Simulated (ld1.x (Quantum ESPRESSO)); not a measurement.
**Hydrogen: generating and testing an RRKJ potential**

Task: generate the file, and judge it by its errors in other configurations, its logarithmic derivatives, its ghosts and its cutoff.

The numbers are computed with ld1.x (Quantum ESPRESSO) 7.5 (PBE, scalar-relativistic, spin-unpolarised reference atom).

### Step 1. The design

The settings as typed:

```
element                 : hydrogen (H, Z = 1)
type                    : norm-conserving RRKJ (Kleinman–Bylander form)
frozen core             : none
valence charge          : 1
reference configuration : 1s1
partial waves           : 1s (bound): rc 1.05 bohr; 2p channel at 0.3 Ry: rc 0.80 bohr
local potential         : the p channel
core correction         : not asked for
```

The outer shells as boxes (Hund's rule for the drawing; the calculation is spin-unpolarised):

```
1s [↑ ]
```

An earlier all-electron run gives the scale for the radii.

All-electron outer shells of the reference configuration (PBE, scalar-relativistic, ld1.x):

| shell | level (eV) | outermost node (bohr) | outermost maximum (bohr) |
| --- | --- | --- | --- |
| 1s | -6.49 | – | 1.03 |

### Step 2. Generating the potential

Contents of H.in:

```
 &input
   title='H', zed=1., rel=1, dft='PBE', iswitch=3,
   config='1s1 2p-2',
   nld=2, rlderiv=1.15, eminld=-2.0, emaxld=5.0, deld=0.02
 /
 &inputp
   pseudotype=2, tm=.false., rho0=0.005, lloc=1,
   nlcc=.false.,
   file_pseudopw='H.UPF', file_wfcaegen='ae.wfc', file_wfcncgen='nc.wfc', file_beta='beta', file_chi='chi'
 /
2
1S  1  0   1.00   0.00  1.05  1.05  0.0
2P  2  1  -2.00   0.30  0.80  0.80  0.0
 &test
   configts(1)='1s1'
 /
```

On the command line:

```console
$ ld1.x < H.in > H.out
```

Output in H.out (without the banner and most projector matrices):

```text
     Program LD1 v.7.5
     --------------------------- All-electron run ----------------------------

     H
     scalar relativistic calculation

     atomic number is  1.00
     dft =PBE   lsd =0 sic =0 latt =0  beta=0.20 tr2=1.0E-14
     Exchange-correlation= PBE
                           (   1   4   3   4   0   0   0)
     mesh = 929 r(mesh) =  99.48432 a.u. xmin = -7.00 dx = 0.01250
     1 Ry =  13.60569312 eV, c = 137.03599908

     n l     nl                  e(Ry)          e(Ha)          e(eV)
     1 0     1S 1( 1.00)        -0.4772        -0.2386        -6.4927

     final scf error:  1.6E-15 reached in  21 iterations

     Etot =      -0.917879 Ry,      -0.458940 Ha,     -12.488386 eV

     Ekin =       0.894520 Ry,       0.447260 Ha,      12.170568 eV
     Encl =      -1.889285 Ry,      -0.944642 Ha,     -25.705025 eV
     Eh   =       0.579625 Ry,       0.289813 Ha,       7.886206 eV
     Exc  =      -0.502741 Ry,      -0.251370 Ha,      -6.840135 eV

     normalization and overlap integrals

     s(1S/1S) =  1.000000  <r> =   1.6358  <r2> =    3.6635  r(max) =   1.0253

     ------------------------ End of All-electron run ------------------------

     --------------------- Generating NC pseudopotential ---------------------

      Generating local pot.: lloc=1, matching radius rcloc =   0.8000

      Wfc   1S  rcut= 1.051  Estimated cut-off energy=       40.27 Ry
      Using 4 Bessel functions for this wfc, rho(0) = 0.005
      This function has    0 nodes for 0 < r <    1.051

     ------------------- End of pseudopotential generation -------------------

     [... the all-electron block is printed once more ...]


     Computing logarithmic derivative in   1.15462
     Computing logarithmic derivative in   1.15462
     Computing the partial wave expansion
     R is outside the sphere for l=    0 j= 0.00
       no projector for channel:   1

     ---------------------- Testing the pseudopotential ----------------------

     H
     scalar relativistic calculation

     atomic number is  1.00   valence charge is  1.00
     dft =PBE   lsd =0 sic =0 latt =0  beta=0.20 tr2=1.0E-14
     mesh = 929 r(mesh) =  99.48432 xmin = -7.00 dx = 0.01250

     n l     nl             e AE (Ry)        e PS (Ry)    De AE-PS (Ry)
     1 0     1S   1( 1.00)       -0.47721       -0.47721        0.00000

     eps = 9.3E-15  iter = 11

     Etot =      -0.917879 Ry,      -0.458940 Ha,     -12.488386 eV
     Etotps =    -0.914892 Ry,      -0.457446 Ha,     -12.447745 eV

     Ekin =       1.093051 Ry,       0.546526 Ha,      14.871717 eV
     Encl =      -1.726406 Ry,      -0.863203 Ha,     -23.488951 eV
     Ehrt =       0.575626 Ry,       0.287813 Ha,       7.831795 eV
     Ecxc =      -0.505989 Ry,      -0.252994 Ha,      -6.884330 eV
     Epseu=      -0.351175 Ry,      -0.175587 Ha,      -4.777977 eV

     ---------------------- End of pseudopotential test ----------------------
```

Run time: 1.5 s. Hardware: 1 thread of Intel Xeon 6975P-C, shared host. This counts the later configuration tests of the new file too.

All-electron and pseudo partial waves u(r) = r·R(r), from the program's wave files:

| r (bohr) | 1s AE | 1s PS |
| --- | --- | --- |
| 0.053 | 0.0965 | 0.0150 |
| 0.105 | 0.1813 | 0.0394 |
| 0.158 | 0.2584 | 0.0814 |
| 0.210 | 0.3257 | 0.1428 |
| 0.262 | 0.3853 | 0.2226 |
| 0.315 | 0.4389 | 0.3171 |
| 0.368 | 0.4859 | 0.4157 |
| 0.420 | 0.5261 | 0.5071 |
| 0.473 | 0.5615 | 0.5864 |
| 0.525 | 0.5914 | 0.6453 |
| 0.578 | 0.6173 | 0.6847 |
| 0.630 | 0.6387 | 0.7051 |
| 0.683 | 0.6568 | 0.7119 |
| 0.735 | 0.6711 | 0.7107 |
| 0.788 | 0.6827 | 0.7066 |
| 0.840 | 0.6913 | 0.7033 |
| 0.893 | 0.6976 | 0.7020 |
| 0.945 | 0.7015 | 0.7025 |
| 0.998 | 0.7034 | 0.7035 |
| 1.050 | 0.7035 | 0.7035 |
| 1.102 | 0.7020 | 0.7020 |
| 1.155 | 0.6990 | 0.6990 |
| 1.208 | 0.6946 | 0.6946 |
| 1.260 | 0.6892 | 0.6892 |
| 1.313 | 0.6827 | 0.6827 |
| 1.365 | 0.6753 | 0.6753 |

### Step 3. Testing the new file in other configurations

Contents of H.test.in:

```
 &input
   title='H', zed=1., rel=1, dft='PBE', iswitch=2,
   config='1s1 2p-2'
 /
 &test
   file_pseudo='H.UPF', nconf=2,
   configts(1)='1s1',
   configts(2)='1s0.5'
 /
```

On the command line:

```console
$ ld1.x < H.test.in > H.test.out
```

H.test.out, the pseudopotential blocks:

```text
     ---------------------- Testing the pseudopotential ----------------------

     H
     scalar relativistic calculation

     atomic number is  1.00   valence charge is  1.00
     dft =PBE   lsd =0 sic =0 latt =0  beta=0.20 tr2=1.0E-14
     mesh = 929 r(mesh) =  99.48432 xmin = -7.00 dx = 0.01250

     n l     nl             e AE (Ry)        e PS (Ry)    De AE-PS (Ry)
     1 0     1S   1( 1.00)       -0.47721       -0.47721        0.00000

     eps = 6.1E-15  iter = 62

     Etot =      -0.917879 Ry,      -0.458940 Ha,     -12.488386 eV
     Etotps =    -0.914892 Ry,      -0.457446 Ha,     -12.447745 eV

     Ekin =       1.093051 Ry,       0.546526 Ha,      14.871717 eV
     Encl =      -1.726406 Ry,      -0.863203 Ha,     -23.488951 eV
     Ehrt =       0.575626 Ry,       0.287813 Ha,       7.831795 eV
     Ecxc =      -0.505989 Ry,      -0.252994 Ha,      -6.884330 eV
     Epseu=      -0.351175 Ry,      -0.175587 Ha,      -4.777977 eV

     ---------------------- End of pseudopotential test ----------------------

     ---------------------- Testing the pseudopotential ----------------------

     H
     scalar relativistic calculation

     atomic number is  1.00   valence charge is  1.00
     dft =PBE   lsd =0 sic =0 latt =0  beta=0.20 tr2=1.0E-14
     mesh = 929 r(mesh) =  99.48432 xmin = -7.00 dx = 0.01250

     n l     nl             e AE (Ry)        e PS (Ry)    De AE-PS (Ry)
     1 0     1S   1( 0.50)       -0.93203       -0.93001       -0.00201

     eps = 2.1E-15  iter = 70

     Etot =      -0.567897 Ry,      -0.283948 Ha,      -7.726632 eV
     Etotps =    -0.565273 Ry,      -0.282637 Ha,      -7.690935 eV
     dEtot_ae =       0.349982 Ry
     dEtot_ps =       0.349619 Ry,   Delta E=       0.000363 Ry

     Ekin =       0.676779 Ry,       0.338390 Ha,       9.208050 eV
     Encl =      -0.951809 Ry,      -0.475904 Ha,     -12.950015 eV
     Ehrt =       0.163062 Ry,       0.081531 Ha,       2.218574 eV
     Ecxc =      -0.236047 Ry,      -0.118024 Ha,      -3.211585 eV
     Epseu=      -0.217259 Ry,      -0.108629 Ha,      -2.955959 eV

     ---------------------- End of pseudopotential test ----------------------
```

The tests as a table, with energies relative to 1s1.

| valence configuration | charge | ΔE all-electron (eV) | error AE − PS (meV) |
| --- | --- | --- | --- |
| 1s0.5 | +0.5 | 4.762 | +4.9 |

### Step 4. Does it scatter like the atom?

Taken from the files of the generation run. The phase is arctan(r·u′/u) with u = r·R, unwrapped, with energies in Ry. A pole is an energy at which the radial function vanishes at the test radius. The pseudo phase is shifted by a multiple of π to meet the all-electron one at the reference energy. Levels narrower than the energy grid can be missing from the poles. The last column is the largest difference on the grid between −1 and +1 Ry.

```tsv
channel	radius (bohr)	reference (Ry)	poles AE	poles PS	window around the reference with phases within 0.05 rad (Ry)	largest difference near zero (rad)
s	1.16	-0.48	3.53	3.70	the whole range	0.004
p	1.16	0.30	none	none	the whole range	0.000
```

Phases (rad) along the scan:

| E (Ry) | s AE | s PS | p AE | p PS |
| --- | --- | --- | --- | --- |
| -2.00 | 0.743 | 0.745 | 1.130 | 1.130 |
| -1.52 | 0.572 | 0.574 | 1.105 | 1.105 |
| -1.04 | 0.319 | 0.319 | 1.076 | 1.076 |
| -0.56 | -0.039 | -0.039 | 1.043 | 1.043 |
| -0.08 | -0.450 | -0.449 | 1.003 | 1.003 |
| 0.40 | -0.803 | -0.801 | 0.955 | 0.955 |
| 0.88 | -1.053 | -1.049 | 0.897 | 0.897 |
| 1.36 | -1.222 | -1.216 | 0.825 | 0.825 |
| 1.84 | -1.340 | -1.333 | 0.735 | 0.735 |
| 2.32 | -1.426 | -1.417 | 0.620 | 0.620 |
| 2.80 | -1.493 | -1.482 | 0.472 | 0.472 |
| 3.28 | -1.546 | -1.533 | 0.285 | 0.285 |
| 3.76 | -1.591 | -1.576 | 0.059 | 0.060 |
| 4.24 | -1.631 | -1.613 | -0.191 | -0.191 |
| 4.72 | -1.666 | -1.645 | -0.438 | -0.438 |

### Step 5. Cutoff and ghost test in a Bessel basis

A separate test, outside the generator: the pseudo-atom's Hamiltonian at the reference potential is diagonalised in spherical Bessel functions j_l(qr) that vanish at 20 bohr, with q² up to the cutoff.

All-electron valence levels (Ry): 1s -0.4772. The lowest levels of each channel (Ry) by cutoff; the last column sums, over occupied levels, occupation times the distance from the level at 400 Ry. A positive value at high cutoff is not a bound level.

| cutoff (Ry) | s #1 | p #1 | d #1 | f #1 | Σ f·Δε (mRy) |
| --- | --- | --- | --- | --- | --- |
| 8 | -0.4020 | 0.0294 | 0.0773 | 0.1194 | 75.2 |
| 15 | -0.4248 | 0.0294 | 0.0773 | 0.1194 | 52.4 |
| 30 | -0.4327 | 0.0294 | 0.0773 | 0.1194 | 44.4 |
| 45 | -0.4330 | 0.0294 | 0.0773 | 0.1194 | 44.2 |
| 60 | -0.4352 | 0.0294 | 0.0773 | 0.1194 | 42.0 |
| 90 | -0.4494 | 0.0294 | 0.0773 | 0.1194 | 27.8 |
| 120 | -0.4691 | 0.0294 | 0.0773 | 0.1194 | 8.1 |
| 140 | -0.4757 | 0.0294 | 0.0773 | 0.1194 | 1.5 |
| 160 | -0.4770 | 0.0294 | 0.0773 | 0.1194 | 0.2 |
| 200 | -0.4771 | 0.0294 | 0.0773 | 0.1194 | 0.1 |
| 400 | -0.4772 | 0.0294 | 0.0773 | 0.1194 | 0.0 |

The sum stays within 10 mRy from 120 Ry and within 1 mRy from 160 Ry. The sum leaves out empty levels, which can need more. Ghost test: no level below the all-electron spectrum of its channel (s, p, d, f tested).

### Step 6. Results

| quantity | value |
| --- | --- |
| cutoffs for 10 and 1 mRy, occupied levels | 120 Ry and 160 Ry |
| bound ghosts | none found |
| largest test error (AE − PS) | +4.9 meV, for 1s0.5 |
| largest phase difference near zero energy, channels read | 0.004 rad |

In words: The worst unpolarised test, 1s0.5, is off by 4.9 meV on 4.8 eV; by total energies transferability rates as very good. It counts as hard, with 120 Ry needed at the looser tolerance. It is free of bound ghosts as far as tested. Near zero energy the phases of the channels with partial waves agree within 0.004 rad.
